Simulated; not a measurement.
# TaF5: the cost of one run

Method: DFT PBE, scalar-relativistic, plane waves, PAW.

1 further run of the same task is left out (it didn't finish).

## 1. The starting structure

Symmetry: P6/mmm, No. 191, hexagonal system. The conventional cell has a = 4.853 Å, b = 4.853 Å, c = 3.963 Å, α = 90.00°, β = 90.00°, γ = 120.00°. Ta (site symmetry 6/mmm) is surrounded by 18 F at 2.80 to 3.13 Å. F (site symmetry -6m2) has 9 F at 2.43 to 2.80 Å and 3 Ta at 2.80 Å in its first shell of neighbours. F (site symmetry mmm) is surrounded by 8 F at 2.43 Å and 4 Ta at 3.13 Å.

Coordinates:

```cif
data_structure
_symmetry_space_group_name_H-M 'P6/mmm'
_symmetry_Int_Tables_number 191
_cell_length_a 4.8525
_cell_length_b 4.8525
_cell_length_c 3.9628
_cell_angle_alpha 90.000
_cell_angle_beta 90.000
_cell_angle_gamma 120.000
_cell_volume 80.81
loop_
_atom_site_label
_atom_site_type_symbol
_atom_site_symmetry_multiplicity
_atom_site_Wyckoff_symbol
_atom_site_fract_x
_atom_site_fract_y
_atom_site_fract_z
_atom_site_occupancy
Ta1 Ta 1 a 0.00000 0.00000 0.00000 1
F1 F 2 c 0.33333 0.66667 0.00000 1
F2 F 3 g 0.50000 0.00000 0.50000 1
```

The cell is invented: species swapped into a database cell of ErNi5 (P6/mmm, No. 191), with Ta on the Er sites and F on the Ni sites. The dimensions are guesses.

## 2. The guess as it stands, on a coarse mesh

Contents of input.yaml:

```yaml
crystal:
  lattice:
    - [4.85252471, 0.0, 0.0]
    - [-2.42626236, 4.20240967, 0.0]
    - [0.0, 0.0, 3.9627952]
  atoms:
    - { symbol: Ta, position: [0.0, 0.0, 0.0] }
    - { symbol: F, position: [0.33333333, 0.66666667, 0.0] }
    - { symbol: F, position: [0.66666667, 0.33333333, 0.0] }
    - { symbol: F, position: [0.5, 0.0, 0.5] }
    - { symbol: F, position: [0.5, 0.5, 0.5] }
    - { symbol: F, position: [0.0, 0.5, 0.5] }
basis:
  ecutwfc: 420
kpoints:
  mp_grid: { grid: [6, 6, 4] }
hamiltonian:
  xc: pbe
scf:
  occupations: { method: gaussian, width: 0.1 }
  lower_state_search: "off"
output:
  forces: true
  stress: true
  eigenvalues: true
```

On the command line:

```bash
> dft run input.yaml --threads 1 --pin off --max-ram 2560MiB --backend cpu --events-out ev --progress --plain --runs-dir out
```

What time and memory should one allow on 1 thread of Intel Xeon at 2.50GHz (Skylake/Cascade Lake), shared host?

About 6 s, with a peak of 0.37 GiB.
